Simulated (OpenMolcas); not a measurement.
**A workflow on [CoN2Cl5]2− ([Co(N2)Cl5]2-)**

Aim: a series of 10 runs (ROHF/ANO-RCC-MB, CASSCF(6,5)/ANO-RCC-VDZ, CASPT2(6,5)/ANO-RCC-VDZ, PC-NEVPT2(6,5)/ANO-RCC-VDZ, MC-PDFT[tBLYP](6,5)/ANO-RCC-VDZ, SC-NEVPT2(6,5)/ANO-RCC-VDZ) of Cl5CoN2. 

The results are computed with OpenMolcas 26.06.

1 further run of the same task is left out (it didn't finish).

## (1) The molecule

The species is [CoN2Cl5]2− (8 atoms), meant as a quintet with charge -2. SMILES: `N#[N]->[Co-2]([Cl])([Cl])([Cl])([Cl])[Cl]`. The shape comes from GFN2-xTB, which is rough for such elements, and wasn't checked as a minimum.

Bond lengths: Co1–N2 1.958 Å, N2–N3 1.112 Å, Co1–Cl4 2.284 Å, Co1–Cl5 2.389 Å, Co1–Cl6 2.383 Å, Co1–Cl7 2.363 Å, Co1–Cl8 2.359 Å. Some angles: Co1–N2–N3 136.8°, N2–Co1–Cl4 178.6°, N2–Co1–Cl5 89.7°, N2–Co1–Cl6 87.9°, N2–Co1–Cl7 86.1°, N2–Co1–Cl8 85.6°, Cl4–Co1–Cl5 91.7°, Cl4–Co1–Cl6 90.7°, Cl4–Co1–Cl7 94.2°, Cl4–Co1–Cl8 94.1°.

## (2) A single-point energy at ROHF/ANO-RCC-MB (DKH2) (run 1)

struct.xyz

```xyz
8

Co    -0.088340     0.042220    -0.360010
N     -0.131360    -0.204530     1.582170
N      0.612290    -0.306380     2.402410
Cl    -0.093430     0.315650    -2.627660
Cl     2.296950     0.145830    -0.281160
Cl    -2.470110    -0.042280    -0.337520
Cl    -0.172080     2.359870     0.094770
Cl     0.046080    -2.310400    -0.473000
```

step1.inp

```
>>> EXPORT MOLCAS_PRINT=2

&gateway
 coord=struct.xyz
 basis=ANO-RCC-MB
 group=NoSym

&seward

&scf
 uhf
 charge=-2
 spin=5
 prorbitals=0

&rasscf
 fileorb=$Project.UnaOrb
 spin=5
 nactel=4 0 0
 inactive=62
 ras2=4
 outorbitals=Canonical
 orblisting=Few
```

The run is started by

```sh
$ export MOLCAS_MEM=1860
$ pymolcas step1.inp > step1.log
```

Output, shortened:

```text
--- Start Module: gateway ---
[...]
--- Stop Module: gateway /rc=_RC_ALL_IS_WELL_ ---
[...]
      Basis functions           73
[...]
--- Start Module: scf ---
[...]
       Convergence after 117 Iterations
[...]
::    Total SCF energy                              -3805.3292909408
[...]
      Total spin, S                                     2.0023541781
[...]
--- Stop Module: scf /rc=_RC_ALL_IS_WELL_ ---
[...]
--- Start Module: rasscf ---
[...]
      Number of active orbitals                  4
[...]
      Spin quantum number                      2.0
[...]
      Active orbitals                            4
[...]
      Number of CSFs                             1
[...]
      Number of root(s) required                 1
[...]
      Convergence after 21 iterations
[...]
      printout of CI-coefficients larger than  0.05 for root  1
      energy=   -3805.328580
      conf/sym  1111     Coeff  Weight
             1  uuuu   1.00000 1.00000
      Natural orbitals and occupation numbers for root  1
      sym 1:   1.000000   1.000000   1.000000   1.000000
      ************************************************************************************************************************
      *                                                    Final results                                                     *
[...]
::    RASSCF root number  1 Total energy:  -3805.32857990
[...]
      Total electronic charge=  128.000000
      Total            charge=   -2.000000
[...]
      Dipole Moment (debye):
      Origin of the operator (angstrom)=   -0.0466    0.0448   -0.3521
                   X=  1.5216E-01               Y= -7.6900E-02               Z= -2.9956E-01           Total=  3.4468E-01
      Center of Charge (angstrom)
[...]
--- Stop Module: rasscf /rc=_RC_ALL_IS_WELL_ ---
[...]
```

It took 43 s on 1 thread of Arm Neoverse V1, shared host; peak memory 0.47 GiB.

## (3) The excited states at CASSCF(6,5)/ANO-RCC-VDZ (DKH2, RICD fitting, 5 states averaged) (run 2)

struct.xyz is that of step 2.

step2.inp

```
&GATEWAY
 Coord=struct.xyz
 Basis=ANO-RCC-MB
 Group=NoSym

&SEWARD

&RASSCF
 FileOrb=$CurrDir/step1.RasOrb
 Alter=2
 1 47 62
 1 48 63
 Spin=5
 Nactel=6 0 0
 Inactive=61
 Ras2=5
 CIRoot=5 5 1
 OrbListing=Nothing
>>> COPY $Project.RunFile RUNFIL1
>>> COPY $Project.RasOrb INPORB

&GATEWAY
 Coord=struct.xyz
 Basis=ANO-RCC-VDZ
 Group=NoSym
 RICD

&SEWARD
>>> COPY $Project.RunFile RUNFIL2

&EXPBAS

&RASSCF
 FileOrb=$Project.ExpOrb
 Spin=5
 Nactel=6 0 0
 Inactive=61
 Ras2=5
 CIRoot=5 5 1
 OrbListing=Few
```

The run is started by

```sh
$ export MOLCAS_MEM=1860
$ pymolcas step2.inp > step2.log
```

Output:

```text
--- Start Module: gateway ---

                                              &GATEWAY

                       available to each process: 1.9 GB of memory, 1 thread

++    Symmetry information:
      ---------------------

                    Character Table for C1

                             E
                    a        1  x, y, xy, Rz, z, xz, Ry, yz, Rx, I
--

++    Basis set information:
      ----------------------

      Basis set label: CO.ANO-RCC...4S3P1D.

      Electronic valence basis set:
      ------------------
      Associated Effective Charge  27.000000 au
      Associated Actual Charge     27.000000 au
      Nuclear Model: Point charge

      Shell  nPrim  nBasis  Cartesian Spherical Contaminant
         s      21       4        X
         p      15       3        X
         d      10       1                 X

      Basis set label: N.ANO-RCC...2S1P.

      Electronic valence basis set:
      ------------------
      Associated Effective Charge   7.000000 au
      Associated Actual Charge      7.000000 au
      Nuclear Model: Point charge

      Shell  nPrim  nBasis  Cartesian Spherical Contaminant
         s      14       2        X
         p       9       1        X

      Basis set label: CL.ANO-RCC...3S2P.

      Electronic valence basis set:
      ------------------
      Associated Effective Charge  17.000000 au
      Associated Actual Charge     17.000000 au
      Nuclear Model: Point charge

      Shell  nPrim  nBasis  Cartesian Spherical Contaminant
         s      17       3        X
         p      12       2        X
--

++    Molecular structure info:
      -------------------------

                    ************************************************
                    **** Cartesian Coordinates / bohr, angstrom ****
                    ************************************************

     Center  Label                x              y              z                     x              y              z
        1      CO1             -0.166938       0.079784      -0.680320             -0.088340       0.042220      -0.360010
        2      N2              -0.248234      -0.386506       2.989868             -0.131360      -0.204530       1.582170
        3      N3               1.157060      -0.578974       4.539897              0.612290      -0.306380       2.402410
[... 4 lines of this table left out ...]
        8      CL8              0.087079      -4.366023      -0.893840              0.046080      -2.310400      -0.473000

                    ***************************************
                    *    InterNuclear Distances / bohr    *
                    ***************************************

               1 CO1           2 N2            3 N3            4 CL4           5 CL5           6 CL6
    1 CO1      0.000000
    2 N2       3.700583        0.000000
    3 N3       5.425643        2.101068        0.000000
    4 CL4      4.316288        8.016247        9.670260        0.000000
    5 CL5      4.514255        5.821902        6.048340        6.338001        0.000000
    6 CL6      4.503925        5.725991        7.809430        6.273624        9.016078        0.000000
    7 CL7      4.466050        5.602700        6.826419        6.435245        6.307102        6.334993
    8 CL8      4.458174        5.570654        6.709106        6.424558        6.306219        6.406683

               7 CL7           8 CL8
    7 CL7      0.000000
    8 CL8      8.900064        0.000000

                    *******************************************
                    *    InterNuclear Distances / angstrom    *
                    *******************************************

               1 CO1           2 N2            3 N3            4 CL4           5 CL5           6 CL6
    1 CO1      0.000000
    2 N2       1.958264        0.000000
    3 N3       2.871127        1.111837        0.000000
    4 CL4      2.284081        4.242015        5.117281        0.000000
    5 CL5      2.388841        3.080818        3.200644        3.353926        0.000000
    6 CL6      2.383375        3.030064        4.132572        3.319859        4.771103        0.000000
    7 CL7      2.363332        2.964821        3.612385        3.405385        3.337575        3.352334
    8 CL8      2.359164        2.947863        3.550306        3.399730        3.337107        3.390271

               7 CL7           8 CL8
    7 CL7      0.000000
    8 CL8      4.709711        0.000000
--

            Nuclear Potential Energy           1234.40862911 au

--- Stop Module: gateway /rc=_RC_ALL_IS_WELL_ ---

--- Start Module: seward ---

                                              &SEWARD

                       available to each process: 1.9 GB of memory, 1 thread

               SEWARD will generate:
                  Multipole Moment integrals up to order  2
                  Kinetic Energy integrals
                  Nuclear Attraction integrals (point charge)
                  One-Electron Hamiltonian integrals
                  Velocity integrals
                  Relativistic Douglas-Kroll-Hess integrals:
                    - Parametrization         : EXP
                    - DKH order of Hamiltonian: 2
                    - DKH order of Properties : 0
                         - multipole moment operators
                         - electric potential operators
                         - contact operators
                  Orbital angular momentum around ( -0.0881   0.0846  -0.6653 )
                  Velocity quadrupole around ( -0.0881   0.0846  -0.6653 )
                  Atomic mean-field integrals
                  Two-Electron Repulsion integrals

[... 33 lines left out ...]
      Nuclear repulsion energy = 1234.40862911
[... 71 lines left out ...]
                                         RASSCF iterations: Energy and convergence statistics
[... 18 lines left out ...]
      Note: transformation to natural orbitals
[... 3 lines left out ...]
      energy=   -3805.278689
[... 5 lines left out ...]
      printout of CI-coefficients larger than  0.05 for root  2
[... 1 line left out ...]
      conf/sym  11111     Coeff  Weight
[... 4 lines left out ...]
      energy=   -3805.254042
[... 5 lines left out ...]
      printout of CI-coefficients larger than  0.05 for root  4
[... 1 line left out ...]
      conf/sym  11111     Coeff  Weight
[... 6 lines left out ...]
      energy=   -3805.146084
[... 6 lines left out ...]
      Natural orbitals and occupation numbers for root  1
[... 5 lines left out ...]
      Natural orbitals and occupation numbers for root  3
[... 5 lines left out ...]
      Natural orbitals and occupation numbers for root  5
[... 6 lines left out ...]
++    Final optimization conditions:
[... 13 lines left out ...]
      Final state energy(ies):
[... 3 lines left out ...]
::    RASSCF root number  2 Total energy:  -3805.25958322
[... 1 line left out ...]
::    RASSCF root number  4 Total energy:  -3805.24179302
[... 1 line left out ...]
      Von Neumann Entropy (Root   1) =  2.00000
[... 135 lines left out ...]
      Von Neumann Entropy (Root   2) =  2.00000
[... 135 lines left out ...]
      Von Neumann Entropy (Root   3) =  2.00000
[... 135 lines left out ...]
      Von Neumann Entropy (Root   4) =  2.00000
[... 134 lines left out ...]
      Von Neumann Entropy (Root   5) =  2.00000
[... 135 lines left out ...]
      Natural orbitals for root   1 are written to the RASORB.1 file
[... 1 line left out ...]
      Natural orbitals for root   3 are written to the RASORB.3 file
[... 1 line left out ...]
      Natural orbitals for root   5 are written to the RASORB.5 file
[... 1 line left out ...]
      Spin density orbitals for root   2 are written to the SPDORB.2 file
[... 1 line left out ...]
      Spin density orbitals for root   4 are written to the SPDORB.4 file
[... 203 lines left out ...]
      Nuclear repulsion energy = 1234.40862911
[... 67 lines left out ...]
                                         RASSCF iterations: Energy and convergence statistics
[... 18 lines left out ...]
      Note: transformation to natural orbitals
[... 3 lines left out ...]
      energy=   -3805.549595
[... 5 lines left out ...]
      printout of CI-coefficients larger than  0.05 for root  2
[... 1 line left out ...]
      conf/sym  11111     Coeff  Weight
[... 5 lines left out ...]
      energy=   -3805.545222
[... 5 lines left out ...]
      printout of CI-coefficients larger than  0.05 for root  4
[... 1 line left out ...]
      conf/sym  11111     Coeff  Weight
[... 5 lines left out ...]
      energy=   -3805.506625
[... 4 lines left out ...]
      Natural orbitals and occupation numbers for root  1
[... 5 lines left out ...]
      Natural orbitals and occupation numbers for root  3
[... 5 lines left out ...]
      Natural orbitals and occupation numbers for root  5
[... 6 lines left out ...]
++    Final optimization conditions:
[... 13 lines left out ...]
      Final state energy(ies):
[... 3 lines left out ...]
::    RASSCF root number  2 Total energy:  -3805.54888858
[... 1 line left out ...]
::    RASSCF root number  4 Total energy:  -3805.50676121
[... 59 lines left out ...]
      Von Neumann Entropy (Root   1) =  2.00000
[... 140 lines left out ...]
      Von Neumann Entropy (Root   2) =  2.00000
[... 140 lines left out ...]
      Von Neumann Entropy (Root   3) =  2.00000
[... 140 lines left out ...]
      Von Neumann Entropy (Root   4) =  2.00000
[... 140 lines left out ...]
      Von Neumann Entropy (Root   5) =  2.00000
[... 7 lines left out ...]
      Mulliken charges per centre and basis function type
      ---------------------------------------------------

                CO1     N2      N3      CL4     CL5     CL6     CL7     CL8
      1s       2.0000  1.9992  2.0000  2.0000  2.0000  2.0000  2.0000  2.0000
      2s       2.0000  1.7242  1.8389  1.9995  1.9996  1.9996  1.9996  1.9996
      2px      2.0000  1.0825  0.9692  2.0000  2.0000  2.0000  2.0000  2.0000
[... 26 lines of this table left out ...]
      N-E      0.6608  0.0003  0.1547 -0.5206 -0.5648 -0.5628 -0.5847 -0.5829

      Total electronic charge=  128.000000

      Total            charge=   -2.000000
--

      Expectation values of various properties for root number:  5
      -----------------------------------------------------------

++    Molecular properties:
      ---------------------

      Charge (e):
                      =   -2.0000
      Dipole Moment (debye):
      Origin of the operator (angstrom)=   -0.0466    0.0448   -0.3521
                   X=  5.8215E-01               Y= -9.5843E-01               Z=  7.0793E+00           Total=  7.1676E+00
      Center of Charge (angstrom)
                     X=   -0.07225089               Y=    0.11096489               Z=   -0.82495254
      Quadrupole Moment (debye*angstrom):
      Origin of the operator (angstrom)=   -0.0466    0.0448   -0.3521
                  XX= -1.3787E+02              XY=  2.8342E-01              XZ= -6.0785E-01              YY= -1.3796E+02
                  YZ= -2.9835E+00              ZZ= -1.1456E+02
      In traceless form (debye*angstrom)
                  XX= -1.1610E+01              XY=  4.2513E-01              XZ= -9.1178E-01              YY= -1.1745E+01
                  YZ= -4.4753E+00              ZZ=  2.3354E+01
--

      Mulliken spin population analysis for root number:  5
      ---------------------------------------------------

++    Molecular charges:
      ------------------

      Mulliken spin population per centre and basis function type
      ---------------------------------------------------

                CO1     N2      N3      CL4     CL5     CL6     CL7     CL8
      1s      -0.0000  0.0000  0.0000  0.0000  0.0000  0.0000  0.0000  0.0000
      2s      -0.0000  0.0050 -0.0000  0.0000  0.0000  0.0000  0.0000  0.0000
      2px     -0.0000  0.0005  0.0020 -0.0000 -0.0000 -0.0000 -0.0000 -0.0000
[... 24 lines of this table left out ...]
      Total    3.7393  0.0047  0.0041  0.0506  0.0684  0.0751  0.0289  0.0289

      Total electronic spin=    4.000000
--

      LoProp population analysis for root number:  5
      -----------------------------------------------

++    LoProp analysis:
      ----------------

++    Static properties:
      ------------------

      LoProp Charges per center

                   CO1      N2       N3       CL4      CL5      CL6      CL7      CL8
      Nuclear     27.0000   7.0000   7.0000  17.0000  17.0000  17.0000  17.0000  17.0000
      Electronic -25.0191  -7.0770  -6.8981 -17.7919 -17.7851 -17.7848 -17.8224 -17.8216

      Total        1.9809  -0.0770   0.1019  -0.7919  -0.7851  -0.7848  -0.8224  -0.8216
--

      Natural Bond Order analysis for root number:  5

++    Natural Bond Order analysis
      ---------------------------
      Based on LoProp computed density
      -------------------------------------------------------------------------------------
      Atom A       Atom B       Bond Order
      -------------------------------------------------------------------------------------
      NBO located      1.004 non-bonded electrons on atom CO1
      NBO located      0.999 non-bonded electrons on atom CO1
      NBO located      1.001 non-bonded electrons on atom CO1
      NBO located      1.001 non-bonded electrons on atom CO1
      NBO located      1.000 non-bonded electrons on atom CO1
      NBO located      1.000 non-bonded electrons on atom CO1
      NBO located      1.000 non-bonded electrons on atom CO1
      NBO located      1.000 non-bonded electrons on atom CO1
      NBO located      1.000 non-bonded electrons on atom CO1
      NBO located      0.998 non-bonded electrons on atom N2
      NBO located      0.997 non-bonded electrons on atom N3
      NBO located      0.972 non-bonded electrons on atom CL4
      NBO located      0.980 non-bonded electrons on atom CL4
      NBO located      0.999 non-bonded electrons on atom CL4
      NBO located      1.000 non-bonded electrons on atom CL4
      NBO located      1.000 non-bonded electrons on atom CL4
      NBO located      1.000 non-bonded electrons on atom CL4
      NBO located      1.000 non-bonded electrons on atom CL4
      NBO located      0.981 non-bonded electrons on atom CL5
      NBO located      0.978 non-bonded electrons on atom CL5
      NBO located      0.999 non-bonded electrons on atom CL5
      NBO located      1.000 non-bonded electrons on atom CL5
      NBO located      1.000 non-bonded electrons on atom CL5
      NBO located      1.000 non-bonded electrons on atom CL5
      NBO located      1.000 non-bonded electrons on atom CL5
      NBO located      0.979 non-bonded electrons on atom CL6
      NBO located      0.982 non-bonded electrons on atom CL6
      NBO located      1.000 non-bonded electrons on atom CL6
      NBO located      1.000 non-bonded electrons on atom CL6
      NBO located      1.000 non-bonded electrons on atom CL6
      NBO located      1.000 non-bonded electrons on atom CL6
      NBO located      1.000 non-bonded electrons on atom CL6
      NBO located      0.976 non-bonded electrons on atom CL7
      NBO located      0.985 non-bonded electrons on atom CL7
      NBO located      0.999 non-bonded electrons on atom CL7
      NBO located      1.000 non-bonded electrons on atom CL7
      NBO located      1.000 non-bonded electrons on atom CL7
      NBO located      1.000 non-bonded electrons on atom CL7
      NBO located      1.000 non-bonded electrons on atom CL7
      NBO located      0.978 non-bonded electrons on atom CL8
      NBO located      0.982 non-bonded electrons on atom CL8
      NBO located      0.999 non-bonded electrons on atom CL8
      NBO located      1.000 non-bonded electrons on atom CL8
      NBO located      1.000 non-bonded electrons on atom CL8
      NBO located      1.000 non-bonded electrons on atom CL8
      NBO located      1.000 non-bonded electrons on atom CL8
      The remaining   18.911 electrons are to be considered as diffuse
--

--

      Average orbitals are written to the RASORB file
      Natural orbitals for root   1 are written to the RASORB.1 file
      Natural orbitals for root   2 are written to the RASORB.2 file
      Natural orbitals for root   3 are written to the RASORB.3 file
      Natural orbitals for root   4 are written to the RASORB.4 file
      Natural orbitals for root   5 are written to the RASORB.5 file
      Spin density orbitals for root   1 are written to the SPDORB.1 file
      Spin density orbitals for root   2 are written to the SPDORB.2 file
      Spin density orbitals for root   3 are written to the SPDORB.3 file
      Spin density orbitals for root   4 are written to the SPDORB.4 file
      Spin density orbitals for root   5 are written to the SPDORB.5 file

--- Stop Module: rasscf /rc=_RC_ALL_IS_WELL_ ---
           step2.RasOrb step2.RasOrb.1 step2.RasOrb.2 step2.RasOrb.3 step2.RasOrb.4 step2.RasOrb.5 step2.rasscf.h5 step2.SpdOrb.1 step2.SpdOrb.2 step2.SpdOrb.3 step2.SpdOrb.4
           step2.SpdOrb.5 xmldump
--- Module rasscf spent 14 seconds ---

.##################.
.# Happy landing! #.
.##################.

    Timing: Wall=46.40 User=42.48 System=3.70
```

Run time: 47 s. Hardware: 1 thread of Arm Neoverse V1, shared host; peak memory 0.47 GiB.

The roots found:

| excited state | energy (eV) |
| --- | --- |
| 1 | 0.019 |
| 2 | 0.119 |
| 3 | 1.166 |
| 4 | 1.169 |

Runs 3 to 5 aren't shown in full; the table further down has their settings and results.

(Part 1 of 2 ends here.)
